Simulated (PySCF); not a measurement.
# B2SiH5Br (SMILES BB[SiH2]Br): TPSSh/cc-pVDZ

Aim: the vertical ionisation energy of B2SiH5Br at TPSSh/cc-pVDZ, from 2 runs. 

The results are computed with PySCF 2.14.0.

### Step 1. Starting point

B2SiH5Br: 9 atoms, total charge 0, spin state singlet. SMILES: `BB[SiH2]Br`. The shape is that of a GFN2-xTB optimisation. This is one conformer, not always the lowest.

Bond lengths: B1–B2 1.595 Å, B2–Si3 1.960 Å, Si3–Br4 2.251 Å, B1–H5 1.176 Å, B1–H6 1.174 Å, B2–H7 1.174 Å, Si3–H8 1.468 Å, Si3–H9 1.467 Å. Some angles: B1–B2–Si3 117.9°, B2–Si3–Br4 107.1°, B1–B2–H7 127.1°, Si3–B2–H7 115.0°, B2–B1–H5 122.1°, B2–B1–H6 123.7°, B2–Si3–H8 117.7°, B2–Si3–H9 120.6°, Br4–Si3–H8 102.1°, Br4–Si3–H9 100.8°.

### Step 2. The energy at TPSSh/cc-pVDZ

Input file input.py:

```python
from pyscf import gto, dft

mol = gto.M(
    atom='''
B     -0.591144     2.879300    -1.648843
B      0.618054     0.121831    -1.509400
Si     0.496204    -1.664093     1.733162
Br    -2.174338    -4.939839     1.255345
H      0.577085     4.706023    -1.163164
H     -2.733281     3.263576    -2.080948
H      1.576542    -1.003161    -3.164403
H      2.810609    -2.922461     2.601945
H     -0.579749    -0.441175     3.976324
''',
    unit='bohr',
    basis='cc-pvdz',
    spin=0,
    charge=0,
    verbose=3,
    max_memory=1860,
)

mf = dft.RKS(mol)
mf.xc = 'tpssh'
mf.conv_tol = 1e-10
mf.grids.level = 1
mf.kernel()
if not mf.converged:
    mf = mf.newton().run(mf.mo_coeff, mf.mo_occ)

e_final = mf.e_tot
print(f'total energy: {e_final:.8f} hartree')
```

Command:

```bash
$ OMP_NUM_THREADS=1 python input.py
```

What it wrote:

```text
converged SCF energy = -2916.25154011645
total energy: -2916.25154012 hartree
```

It took 9.6 s on 1 thread of Arm Neoverse V1, shared host; peak memory 0.36 GiB.

### Step 3. The doublet cation

Input file run.py:

```python
from pyscf import gto, dft

mol = gto.Mole()
mol.atom = [
    ('B', (-0.312820, 1.523660, -0.872530)),
    ('B', (0.327060, 0.064470, -0.798740)),
    ('Si', (0.262580, -0.880600, 0.917150)),
    ('Br', (-1.150610, -2.614050, 0.664300)),
    ('H', (0.305380, 2.490320, -0.615520)),
    ('H', (-1.446390, 1.727010, -1.101190)),
    ('H', (0.834270, -0.530850, -1.674530)),
    ('H', (1.487310, -1.546500, 1.376890)),
    ('H', (-0.306790, -0.233460, 2.104180)),
]
mol.charge = 1
mol.basis = 'cc-pvdz'
mol.max_memory = 1860
mol.spin = 1
mol.verbose = 3
mol.build()

calc0 = dft.UKS(mol)
calc0.xc = 'tpssh'
calc0.grids.level = 1
calc0.conv_tol = 1e-10
calc0.kernel()
if not calc0.converged:
    calc0 = calc0.newton().run(calc0.mo_coeff, calc0.mo_occ)

e_final = calc0.e_tot
print('Final energy', e_final)
```

Command:

```bash
$ OMP_NUM_THREADS=1 python run.py
```

What it wrote:

```text
converged SCF energy = -2915.89290374505  <S^2> = 0.75621057  2S+1 = 2.006201
Final energy -2915.892903745049
```

It took 22 s on 1 thread of Arm Neoverse V1, shared host; peak memory 0.37 GiB.

### Step 4. Outcome

At TPSSh/cc-pVDZ:

```
                                          quantity           value
                    singlet B2SiH5Br: total energy  -2916.25154 Eh
                   singlet B2SiH5Br: dipole moment          2.01 D
                     singlet B2SiH5Br: HOMO energy        -7.27 eV
                     singlet B2SiH5Br: LUMO energy        -3.07 eV
                   singlet B2SiH5Br: HOMO–LUMO gap         4.21 eV
                      doublet cation: total energy  -2915.89290 Eh
doublet cation: HOMO energy (highest over α and β)       -13.20 eV
 doublet cation: LUMO energy (lowest over α and β)       -12.20 eV
                              doublet cation: ⟨S²⟩           0.756
vertical ionisation energy (to the doublet cation)        9.759 eV
```

The vertical ionisation energy comes to 9.76 eV (225 kcal/mol). The negative HOMO energy of the first species, 7.27 eV, lies 2.49 eV below that difference.
